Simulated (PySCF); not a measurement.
# C₂H₈FNSi: core binding energies at several levels of theory

How much do the core binding energies of C₂H₈FNSi (`CN(C)[SiH2]F`) depend on the level of theory, and what does each level cost?

Programs: PySCF 2.14.0, with density-fitted response routines of our own. Each step states its level of theory. These are calculated values for one molecule in the gas phase, unless marked as measured. Atoms count from 0, in the outputs and in this text.

### Step 1. The starting structure

13 atoms, charge 0, multiplicity 1; geometry from: GFN2-xTB. The atoms were then displaced at random by about 0.01 Å, so the start is not that level's minimum.

Bonds of the start (Å): C0–N1 1.44, N1–C2 1.45, N1–Si3 1.75, Si3–F4 1.59, C0–H5 1.10, C0–H6 1.10, C0–H7 1.06, C2–H8 1.06, C2–H9 1.10, C2–H10 1.09, Si3–H11 1.44, Si3–H12 1.44.

### Step 2. Geometry optimisation at PBE0-D3(BJ)/def2-SVP

Job settings and geometry (Å):

```
{"job": {"xc": "PBE0", "basis": "def2-SVP", "d3": "d3bj", "grid": 1, "shake": 0.01, "kind": "geom"}, "charge": 0, "multiplicity": 1}
C     -0.859730    -1.222750    -0.008460
N     -0.056540    -0.033790    -0.173980
C     -0.833070     1.195220    -0.158390
Si     1.659660    -0.079790     0.159710
F      2.209890     1.287090    -0.439240
H     -1.391460    -1.198530     0.957420
H     -1.634600    -1.222410    -0.794800
H     -0.256410    -2.089220    -0.094080
H     -1.562610     1.184940    -0.928380
H     -1.337130     1.330990     0.815330
H     -0.159750     2.040390    -0.302080
H      2.210400    -1.171980    -0.597880
H      2.017180    -0.037030     1.554510
```

Started as:

```bash
$ OMP_NUM_THREADS=1 python probes_run.py task.json out
```

One launch serves the whole session: the jobs run in the order shown.

Output:

```text
step   0  E = -524.52753605  max force = 0.041130
step   1  E = -524.53567390  max force = 0.008486
step   2  E = -524.53644038  max force = 0.004004
step   3  E = -524.53661593  max force = 0.004936
step   4  E = -524.53688175  max force = 0.002241
step   5  E = -524.53739038  max force = 0.003010
step   6  E = -524.53782790  max force = 0.003052
step   7  E = -524.53828906  max force = 0.008209
step   8  E = -524.53893842  max force = 0.003350
step   9  E = -524.53950897  max force = 0.002427
step  10  E = -524.53895004  max force = 0.004851
step  11  E = -524.54039251  max force = 0.001899
step  12  E = -524.54050066  max force = 0.001377
step  13  E = -524.54064762  max force = 0.001387
step  14  E = -524.54070888  max force = 0.001464
step  15  E = -524.54076819  max force = 0.001164
step  16  E = -524.54079688  max force = 0.000784
step  17  E = -524.54081424  max force = 0.000566
step  18  E = -524.54082059  max force = 0.000602
step  19  E = -524.54082030  max force = 0.001002
step  20  E = -524.54082579  max force = 0.001014
step  21  E = -524.54083770  max force = 0.000717
step  22  E = -524.54084793  max force = 0.000485
step  23  E = -524.54085743  max force = 0.000281
optimisation converged
```

It took 3 min on 1 thread of Arm Neoverse N1, shared host; peak memory 0.48 GiB.

Along the way: (the energy doesn't fall at every step)

```
step  energy from step 0 (eV)  largest force component (eV/Å)
   0                   0.0000                          2.1150
   1                  -0.2214                          0.4364
   2                  -0.2423                          0.2059
   3                  -0.2471                          0.2538
   4                  -0.2543                          0.1152
   5                  -0.2681                          0.1548
   6                  -0.2801                          0.1569
   7                  -0.2926                          0.4221
   8                  -0.3103                          0.1723
   9                  -0.3258                          0.1248
  10                  -0.3106                          0.2494
  11                  -0.3498                          0.0977
  12                  -0.3528                          0.0708
  13                  -0.3568                          0.0713
  14                  -0.3585                          0.0753
  15                  -0.3601                          0.0599
  16                  -0.3608                          0.0403
  17                  -0.3613                          0.0291
  18                  -0.3615                          0.0310
  19                  -0.3615                          0.0515
  20                  -0.3616                          0.0521
  21                  -0.3620                          0.0369
  22                  -0.3622                          0.0249
  23                  -0.3625                          0.0144
```

Close pairs (by a distance rule), those that changed most:

```
   bond  before (Å)  after (Å)  change (Å)
Si3–H11       1.439      1.486      +0.048
  C2–H8       1.061      1.107      +0.047
Si3–H12       1.441      1.487      +0.046
 Si3–F4       1.591      1.633      +0.042
  C0–H7       1.059      1.100      +0.041
 N1–Si3       1.749      1.712      -0.036
  N1–C2       1.454      1.443      -0.011
 C2–H10       1.090      1.100      +0.010
```

The final coordinates are the input of the step that follows.

```
                         at the end point                value
rotational constants (GHz, main isotopes)  6.265, 2.524, 2.221
                        dipole moment (D)                 2.08
```

### Step 3. Core holes by ΔSCF: SCAN, X2C

Job settings and geometry (Å):

```
{"job": {"kind": "xps"}, "charge": 0, "multiplicity": 1}
C     -0.828990    -1.308699    -0.345226
N     -0.060777    -0.135089    -0.005572
C     -0.839078     1.072680     0.124064
Si     1.649948    -0.119149    -0.081544
F      2.248338     0.145014    -1.577577
H     -1.610241    -1.503638     0.412587
H     -1.334736    -1.211810    -1.325264
H     -0.181356    -2.197134    -0.390646
H     -1.335647     1.359018    -0.823356
H     -1.629177     0.953292     0.888297
H     -0.201746     1.914127     0.434424
H      2.151222    -1.458660     0.323383
H      2.147812     1.001039     0.759333
```

Level: delta-SCF UKS SCAN, pcX-2 on the ionised atom, pcseg-1 elsewhere, spin-free X2C.

Output:

```text
ground state, core basis on atom 0 (C), 145 functions
  cycle   1  E = -525.66876301  |g| = 6.07e-01
  cycle   2  E = -525.52756503  |g| = 1.07e+00
  cycle   3  E = -525.74070686  |g| = 8.65e-02
  cycle   4  E = -525.74192618  |g| = 4.15e-02
  cycle   5  E = -525.74228761  |g| = 1.41e-02
  cycle   6  E = -525.74232706  |g| = 5.76e-03
  cycle   7  E = -525.74233062  |g| = 8.30e-04
  cycle   8  E = -525.74233100  |g| = 2.34e-04
  E(ground) = -525.77710963 Eh
hole in C 1s of atom 0
  cycle   1  E = -514.46567517  |g| = 1.50e+00
  cycle   2  E = -513.74009118  |g| = 1.86e+00
  cycle   3  E = -514.97672786  |g| = 3.28e-01
  cycle   4  E = -515.01596162  |g| = 1.07e-01
  cycle   5  E = -515.01923269  |g| = 6.15e-02
  cycle   6  E = -515.02047400  |g| = 1.75e-02
  cycle   7  E = -515.02059316  |g| = 7.12e-03
  cycle   8  E = -515.02062459  |g| = 2.52e-03
  cycle   9  E = -515.02063002  |g| = 1.28e-03
  cycle  10  E = -515.02063052  |g| = 7.50e-04
  cycle  11  E = -515.02063097  |g| = 2.07e-04
  E(ion) = -515.05434288 Eh   <S^2> = 0.7709   hole on atom = 1.000   binding energy = 291.781 eV
ground state, core basis on atom 1 (N), 145 functions
  cycle   1  E = -525.75764378  |g| = 7.47e-02
  cycle   2  E = -525.75760247  |g| = 2.66e-02
  cycle   3  E = -525.75757856  |g| = 2.93e-02
  cycle   4  E = -525.75774747  |g| = 5.62e-03
  cycle   5  E = -525.75775683  |g| = 8.16e-04
  cycle   6  E = -525.75775604  |g| = 1.83e-04
  E(ground) = -525.79117659 Eh
hole in N 1s of atom 1
  cycle   1  E = -510.16943248  |g| = 1.87e+00
  cycle   2  E = -509.31971345  |g| = 2.22e+00
  cycle   3  E = -510.81603403  |g| = 4.45e-01
  cycle   4  E = -510.86436075  |g| = 2.51e-01
  cycle   5  E = -510.88275842  |g| = 8.51e-02
  cycle   6  E = -510.88521077  |g| = 7.59e-03
  cycle   7  E = -510.88523382  |g| = 4.03e-03
  cycle   8  E = -510.88524166  |g| = 1.28e-03
  cycle   9  E = -510.88524302  |g| = 3.30e-04
  E(ion) = -510.91783536 Eh   <S^2> = 0.7655   hole on atom = 1.000   binding energy = 404.724 eV
ground state, core basis on atom 3 (Si), 156 functions
  cycle   1  E = -525.84849757  |g| = 2.90e-01
  cycle   2  E = -525.84861651  |g| = 4.93e-02
  cycle   3  E = -525.84866957  |g| = 3.72e-02
  cycle   4  E = -525.84886620  |g| = 8.80e-03
  cycle   5  E = -525.84888057  |g| = 1.54e-03
  cycle   6  E = -525.84887957  |g| = 2.65e-04
  E(ground) = -525.84250368 Eh
hole in Si 1s of atom 3
  cycle   1  E = -456.89150755  |g| = 4.35e+00
  cycle   2  E = -456.80380804  |g| = 2.23e+00
  cycle   3  E = -457.43508382  |g| = 9.76e-01
  cycle   4  E = -457.85477682  |g| = 4.27e-01
  cycle   5  E = -457.92499997  |g| = 1.57e-01
  cycle   6  E = -457.93523495  |g| = 6.99e-02
  cycle   7  E = -457.93669252  |g| = 3.18e-02
  cycle   8  E = -457.93703722  |g| = 6.68e-03
  cycle   9  E = -457.93705616  |g| = 2.00e-03
  cycle  10  E = -457.93705877  |g| = 5.27e-04
  cycle  11  E = -457.93705868  |g| = 2.45e-04
  E(ion) = -457.93953535 Eh   <S^2> = 0.7524   hole on atom = 1.000   binding energy = 1847.734 eV
hole in Si 2p of atom 3
  cycle   1  E = -521.55412893  |g| = 1.24e+00
  cycle   2  E = -521.32641289  |g| = 1.20e+00
  cycle   3  E = -521.76873317  |g| = 4.46e-01
  cycle   4  E = -521.85770746  |g| = 1.56e-01
  cycle   5  E = -521.86724693  |g| = 6.27e-02
  cycle   6  E = -521.86849184  |g| = 3.51e-02
  cycle   7  E = -521.86894336  |g| = 6.90e-03
  cycle   8  E = -521.86895799  |g| = 2.64e-03
  cycle   9  E = -521.86896335  |g| = 5.58e-04
  cycle  10  E = -521.86896287  |g| = 2.58e-04
  E(ion) = -521.87464328 Eh   <S^2> = 0.7523   hole on atom = 1.003   binding energy = 107.971 eV
  2p3/2 = 107.735 eV   2p1/2 = 108.359 eV
ground state, core basis on atom 4 (F), 145 functions
  cycle   1  E = -525.78724662  |g| = 1.25e-01
  cycle   2  E = -525.78649028  |g| = 9.35e-02
  cycle   3  E = -525.78704462  |g| = 7.02e-02
  cycle   4  E = -525.78771591  |g| = 6.88e-03
  cycle   5  E = -525.78772855  |g| = 1.60e-03
  cycle   6  E = -525.78772745  |g| = 2.68e-04
  E(ground) = -525.82567116 Eh
hole in F 1s of atom 4
  cycle   1  E = -499.46338123  |g| = 2.58e+00
  cycle   2  E = -499.24519269  |g| = 2.19e+00
  cycle   3  E = -500.21533014  |g| = 5.68e-01
  cycle   4  E = -500.20065762  |g| = 5.60e-01
  cycle   5  E = -500.35700434  |g| = 6.00e-02
  cycle   6  E = -500.35882353  |g| = 1.46e-02
  cycle   7  E = -500.35892697  |g| = 4.66e-03
  cycle   8  E = -500.35893881  |g| = 1.80e-03
  cycle   9  E = -500.35893988  |g| = 4.69e-04
  E(ion) = -500.40326978 Eh   <S^2> = 0.7573   hole on atom = 1.000   binding energy = 691.779 eV
```

It took 53 s on 1 thread of Arm Neoverse N1, shared host; peak memory 0.57 GiB.

Binding energies by hole, beside the orbital energy of the ground state; the difference holds orbital relaxation and, for a density functional, its self-interaction error:

```
       hole  stands for                  environment  ΔSCF (eV; 2p as the shell's mean)  −ε (eV)   ⟨S²⟩
  C1s on C0      C0, C2    methyl carbon bonded to N                             291.78    274.5  0.771
  N1s on N1          N1   nitrogen bonded to 2 C, Si                             404.72    386.0  0.766
Si1s on Si3         Si3  silicon bonded to F, N, 2 H                            1847.73   1794.2  0.752
Si2p on Si3         Si3  silicon bonded to F, N, 2 H                             107.94     96.9  0.752
  F1s on F4          F4        fluorine bonded to Si                             691.78    665.9  0.757
```

Each hole run stands for the others of its class of like atoms.

With the spin-orbit splitting: Si3 2p3/2 107.73, 2p1/2 108.36 eV. The table gives each 2p level as the mean over the whole 2p shell (two parts 2p3/2, one part 2p1/2), which differs a little from the single hole in the log.

### Step 4. Core-electron binding energies: B3LYP, X2C

Same as in step 3 but for these lines:

```diff
@@ -1,2 +1,2 @@
-{"job": {"kind": "xps"}, "charge": 0, "multiplicity": 1}
+{"job": {"kind": "xps", "xc": "B3LYP"}, "charge": 0, "multiplicity": 1}
 C     -0.828990    -1.308699    -0.345226
```

Method: delta-SCF UKS B3LYP, pcX-2 on the ionised atom, pcseg-1 elsewhere, spin-free X2C.

Output:

```text
ground state, core basis on atom 0 (C), 145 functions
  cycle   1  E = -525.80362523  |g| = 5.63e-01
  cycle   2  E = -525.71742991  |g| = 9.14e-01
  cycle   3  E = -525.86449531  |g| = 5.38e-02
  cycle   4  E = -525.86491646  |g| = 2.90e-02
  cycle   5  E = -525.86509925  |g| = 7.77e-03
  cycle   6  E = -525.86511084  |g| = 3.38e-03
  cycle   7  E = -525.86511167  |g| = 2.83e-04
  E(ground) = -525.86491890 Eh
hole in C 1s of atom 0
  cycle   1  E = -514.59145323  |g| = 1.51e+00
  cycle   2  E = -514.06695133  |g| = 1.74e+00
  cycle   3  E = -515.11046240  |g| = 2.66e-01
  cycle   4  E = -515.13751958  |g| = 6.15e-02
  cycle   5  E = -515.13896339  |g| = 2.60e-02
  cycle   6  E = -515.13926489  |g| = 6.13e-03
  cycle   7  E = -515.13928055  |g| = 2.38e-03
  cycle   8  E = -515.13928444  |g| = 9.45e-04
  cycle   9  E = -515.13928581  |g| = 3.17e-04
  E(ion) = -515.13907229 Eh   <S^2> = 0.7602   hole on atom = 1.000   binding energy = 291.865 eV
ground state, core basis on atom 1 (N), 145 functions
  cycle   1  E = -525.87863837  |g| = 5.43e-02
  cycle   2  E = -525.87851113  |g| = 3.32e-02
  cycle   3  E = -525.87857733  |g| = 2.81e-02
  cycle   4  E = -525.87873497  |g| = 2.20e-03
  cycle   5  E = -525.87873525  |g| = 4.90e-04
  E(ground) = -525.87854126 Eh
hole in N 1s of atom 1
  cycle   1  E = -510.30152250  |g| = 1.88e+00
  cycle   2  E = -509.61794270  |g| = 2.15e+00
  cycle   3  E = -510.96892593  |g| = 3.40e-01
  cycle   4  E = -511.00134407  |g| = 1.53e-01
  cycle   5  E = -511.00820980  |g| = 5.20e-02
  cycle   6  E = -511.00910429  |g| = 4.50e-03
  cycle   7  E = -511.00911231  |g| = 2.24e-03
  cycle   8  E = -511.00911498  |g| = 4.73e-04
  E(ion) = -511.00900221 Eh   <S^2> = 0.7587   hole on atom = 1.000   binding energy = 404.621 eV
ground state, core basis on atom 3 (Si), 156 functions
  cycle   1  E = -525.94353740  |g| = 1.70e-01
  cycle   2  E = -525.94356042  |g| = 5.89e-02
  cycle   3  E = -525.94360497  |g| = 4.74e-02
  cycle   4  E = -525.94402170  |g| = 1.33e-02
  cycle   5  E = -525.94405918  |g| = 1.37e-03
  cycle   6  E = -525.94405861  |g| = 3.67e-04
  E(ground) = -525.94421447 Eh
hole in Si 1s of atom 3
  cycle   1  E = -457.02484302  |g| = 4.39e+00
  cycle   2  E = -457.23331027  |g| = 2.08e+00
  cycle   3  E = -457.77841749  |g| = 8.10e-01
  cycle   4  E = -458.02356732  |g| = 3.80e-01
  cycle   5  E = -458.08107920  |g| = 1.12e-01
  cycle   6  E = -458.08637077  |g| = 4.23e-02
  cycle   7  E = -458.08693585  |g| = 1.15e-02
  cycle   8  E = -458.08698472  |g| = 2.40e-03
  cycle   9  E = -458.08698682  |g| = 5.74e-04
  cycle  10  E = -458.08698758  |g| = 1.49e-04
  E(ion) = -458.08712755 Eh   <S^2> = 0.7517   hole on atom = 1.000   binding energy = 1846.485 eV
hole in Si 2p of atom 3
  cycle   1  E = -521.65762326  |g| = 1.23e+00
  cycle   2  E = -521.60526640  |g| = 1.06e+00
  cycle   3  E = -521.92423267  |g| = 3.31e-01
  cycle   4  E = -521.96876258  |g| = 1.13e-01
  cycle   5  E = -521.97369143  |g| = 3.98e-02
  cycle   6  E = -521.97426960  |g| = 1.77e-02
  cycle   7  E = -521.97438273  |g| = 2.16e-03
  cycle   8  E = -521.97438514  |g| = 7.47e-04
  cycle   9  E = -521.97438587  |g| = 2.18e-04
  E(ion) = -521.97454074 Eh   <S^2> = 0.7522   hole on atom = 1.002   binding energy = 108.020 eV
  2p3/2 = 107.779 eV   2p1/2 = 108.400 eV
ground state, core basis on atom 4 (F), 145 functions
  cycle   1  E = -525.91653195  |g| = 8.60e-02
  cycle   2  E = -525.91632618  |g| = 5.56e-02
  cycle   3  E = -525.91654640  |g| = 4.12e-02
  cycle   4  E = -525.91679118  |g| = 4.30e-03
  cycle   5  E = -525.91679549  |g| = 9.08e-04
  cycle   6  E = -525.91679620  |g| = 1.38e-04
  E(ground) = -525.91673201 Eh
hole in F 1s of atom 4
  cycle   1  E = -499.60106231  |g| = 2.60e+00
  cycle   2  E = -499.56428718  |g| = 2.13e+00
  cycle   3  E = -500.43717113  |g| = 4.18e-01
  cycle   4  E = -500.41926644  |g| = 4.27e-01
  cycle   5  E = -500.50446139  |g| = 2.96e-02
  cycle   6  E = -500.50483502  |g| = 7.65e-03
  cycle   7  E = -500.50486446  |g| = 1.74e-03
  cycle   8  E = -500.50486536  |g| = 5.75e-04
  cycle   9  E = -500.50486616  |g| = 1.26e-04
  E(ion) = -500.50490857 Eh   <S^2> = 0.7548   hole on atom = 1.000   binding energy = 691.491 eV
```

It took 62 s on 1 thread of Arm Neoverse N1, shared host; peak memory 0.65 GiB.

The holes in one table. −ε is the ground-state orbital energy:

```
       hole  stands for                  environment  ΔSCF (eV; 2p as the shell's mean)  −ε (eV)   ⟨S²⟩
  C1s on C0      C0, C2    methyl carbon bonded to N                             291.87    277.9  0.760
  N1s on N1          N1   nitrogen bonded to 2 C, Si                             404.62    389.7  0.759
Si1s on Si3         Si3  silicon bonded to F, N, 2 H                            1846.49   1803.8  0.752
Si2p on Si3         Si3  silicon bonded to F, N, 2 H                             107.99     99.5  0.752
  F1s on F4          F4        fluorine bonded to Si                             691.49    671.4  0.755
```

Each hole run stands for the others of its class of like atoms.

With the spin-orbit splitting: Si3 2p3/2 107.78, 2p1/2 108.40 eV. The table gives each 2p level as the mean over the whole 2p shell (two parts 2p3/2, one part 2p1/2), which differs a little from the single hole in the log.

### Step 5. Core holes by ΔSCF: PBE0, X2C

Same as in step 4 but for these lines:

```diff
@@ -1,2 +1,2 @@
-{"job": {"kind": "xps", "xc": "B3LYP"}, "charge": 0, "multiplicity": 1}
+{"job": {"kind": "xps", "xc": "PBE0"}, "charge": 0, "multiplicity": 1}
 C     -0.828990    -1.308699    -0.345226
```

With the program's defaults for keys left out, this is: delta-SCF UKS PBE0, pcX-2 on the ionised atom, pcseg-1 elsewhere, spin-free X2C.

Output:

```text
ground state, core basis on atom 0 (C), 145 functions
  cycle   1  E = -525.40095973  |g| = 5.05e-01
  cycle   2  E = -525.35015884  |g| = 7.60e-01
  cycle   3  E = -525.44955454  |g| = 4.32e-02
  cycle   4  E = -525.44979852  |g| = 2.49e-02
  cycle   5  E = -525.44993414  |g| = 6.64e-03
  cycle   6  E = -525.44994233  |g| = 2.42e-03
  cycle   7  E = -525.44994301  |g| = 2.48e-04
  E(ground) = -525.44981496 Eh
hole in C 1s of atom 0
  cycle   1  E = -514.19860094  |g| = 1.51e+00
  cycle   2  E = -513.82082410  |g| = 1.61e+00
  cycle   3  E = -514.71882545  |g| = 2.55e-01
  cycle   4  E = -514.74394432  |g| = 5.44e-02
  cycle   5  E = -514.74510613  |g| = 2.22e-02
  cycle   6  E = -514.74533545  |g| = 5.51e-03
  cycle   7  E = -514.74535084  |g| = 2.29e-03
  cycle   8  E = -514.74535528  |g| = 9.82e-04
  cycle   9  E = -514.74535548  |g| = 2.90e-04
  E(ion) = -514.74521713 Eh   <S^2> = 0.7635   hole on atom = 1.000   binding energy = 291.287 eV
ground state, core basis on atom 1 (N), 145 functions
  cycle   1  E = -525.46439714  |g| = 7.39e-02
  cycle   2  E = -525.46431223  |g| = 3.00e-02
  cycle   3  E = -525.46428768  |g| = 3.24e-02
  cycle   4  E = -525.46449601  |g| = 2.46e-03
  cycle   5  E = -525.46449897  |g| = 3.68e-04
  E(ground) = -525.46441785 Eh
hole in N 1s of atom 1
  cycle   1  E = -509.89946637  |g| = 1.88e+00
  cycle   2  E = -509.35569816  |g| = 2.03e+00
  cycle   3  E = -510.57168964  |g| = 3.24e-01
  cycle   4  E = -510.60298373  |g| = 1.30e-01
  cycle   5  E = -510.60792708  |g| = 4.55e-02
  cycle   6  E = -510.60861557  |g| = 3.89e-03
  cycle   7  E = -510.60862371  |g| = 2.12e-03
  cycle   8  E = -510.60862609  |g| = 5.56e-04
  cycle   9  E = -510.60862773  |g| = 9.75e-05
  E(ion) = -510.60860303 Eh   <S^2> = 0.7610   hole on atom = 1.000   binding energy = 404.247 eV
ground state, core basis on atom 3 (Si), 156 functions
  cycle   1  E = -525.52840649  |g| = 2.13e-01
  cycle   2  E = -525.52837223  |g| = 5.41e-02
  cycle   3  E = -525.52821487  |g| = 5.62e-02
  cycle   4  E = -525.52884847  |g| = 9.55e-03
  cycle   5  E = -525.52886565  |g| = 1.13e-03
  cycle   6  E = -525.52886593  |g| = 2.40e-04
  E(ground) = -525.52898697 Eh
hole in Si 1s of atom 3
  cycle   1  E = -456.64164423  |g| = 4.38e+00
  cycle   2  E = -456.99959033  |g| = 1.93e+00
  cycle   3  E = -457.47192751  |g| = 7.09e-01
  cycle   4  E = -457.66016096  |g| = 3.18e-01
  cycle   5  E = -457.70062170  |g| = 8.50e-02
  cycle   6  E = -457.70371628  |g| = 2.94e-02
  cycle   7  E = -457.70399264  |g| = 8.74e-03
  cycle   8  E = -457.70402082  |g| = 1.75e-03
  cycle   9  E = -457.70402286  |g| = 4.64e-04
  E(ion) = -457.70413040 Eh   <S^2> = 0.7518   hole on atom = 1.000   binding energy = 1845.608 eV
hole in Si 2p of atom 3
  cycle   1  E = -521.25631775  |g| = 1.22e+00
  cycle   2  E = -521.26773468  |g| = 9.67e-01
  cycle   3  E = -521.53400724  |g| = 2.92e-01
  cycle   4  E = -521.56855463  |g| = 9.42e-02
  cycle   5  E = -521.57195910  |g| = 3.18e-02
  cycle   6  E = -521.57234486  |g| = 1.34e-02
  cycle   7  E = -521.57241148  |g| = 1.86e-03
  cycle   8  E = -521.57241205  |g| = 6.84e-04
  cycle   9  E = -521.57241248  |g| = 2.20e-04
  E(ion) = -521.57253040 Eh   <S^2> = 0.7527   hole on atom = 1.002   binding energy = 107.661 eV
  2p3/2 = 107.421 eV   2p1/2 = 108.039 eV
ground state, core basis on atom 4 (F), 145 functions
  cycle   1  E = -525.50207551  |g| = 1.11e-01
  cycle   2  E = -525.50194285  |g| = 4.84e-02
  cycle   3  E = -525.50194515  |g| = 4.89e-02
  cycle   4  E = -525.50229458  |g| = 3.22e-03
  cycle   5  E = -525.50229743  |g| = 7.28e-04
  cycle   6  E = -525.50229703  |g| = 1.17e-04
  E(ground) = -525.50229684 Eh
hole in F 1s of atom 4
  cycle   1  E = -499.20635897  |g| = 2.60e+00
  cycle   2  E = -499.28974515  |g| = 2.01e+00
  cycle   3  E = -500.06704966  |g| = 3.54e-01
  cycle   4  E = -500.06016277  |g| = 3.40e-01
  cycle   5  E = -500.11376568  |g| = 2.27e-02
  cycle   6  E = -500.11397922  |g| = 5.84e-03
  cycle   7  E = -500.11399553  |g| = 1.38e-03
  cycle   8  E = -500.11399642  |g| = 4.90e-04
  E(ion) = -500.11407836 Eh   <S^2> = 0.7554   hole on atom = 1.000   binding energy = 690.849 eV
```

It took 61 s on 1 thread of Arm Neoverse N1, shared host; peak memory 0.64 GiB.

The holes in one table. −ε is the ground-state orbital energy:

```
       hole  stands for                  environment  ΔSCF (eV; 2p as the shell's mean)  −ε (eV)   ⟨S²⟩
  C1s on C0      C0, C2    methyl carbon bonded to N                             291.29    279.2  0.763
  N1s on N1          N1   nitrogen bonded to 2 C, Si                             404.25    391.7  0.761
Si1s on Si3         Si3  silicon bonded to F, N, 2 H                            1845.61   1807.5  0.752
Si2p on Si3         Si3  silicon bonded to F, N, 2 H                             107.63    100.2  0.753
  F1s on F4          F4        fluorine bonded to Si                             690.85    673.8  0.755
```

Each hole run stands for the others of its class of like atoms.

With the spin-orbit splitting: Si3 2p3/2 107.42, 2p1/2 108.04 eV. The table gives each 2p level as the mean over the whole 2p shell (two parts 2p3/2, one part 2p1/2), which differs a little from the single hole in the log.

[end of part 1 of 3]
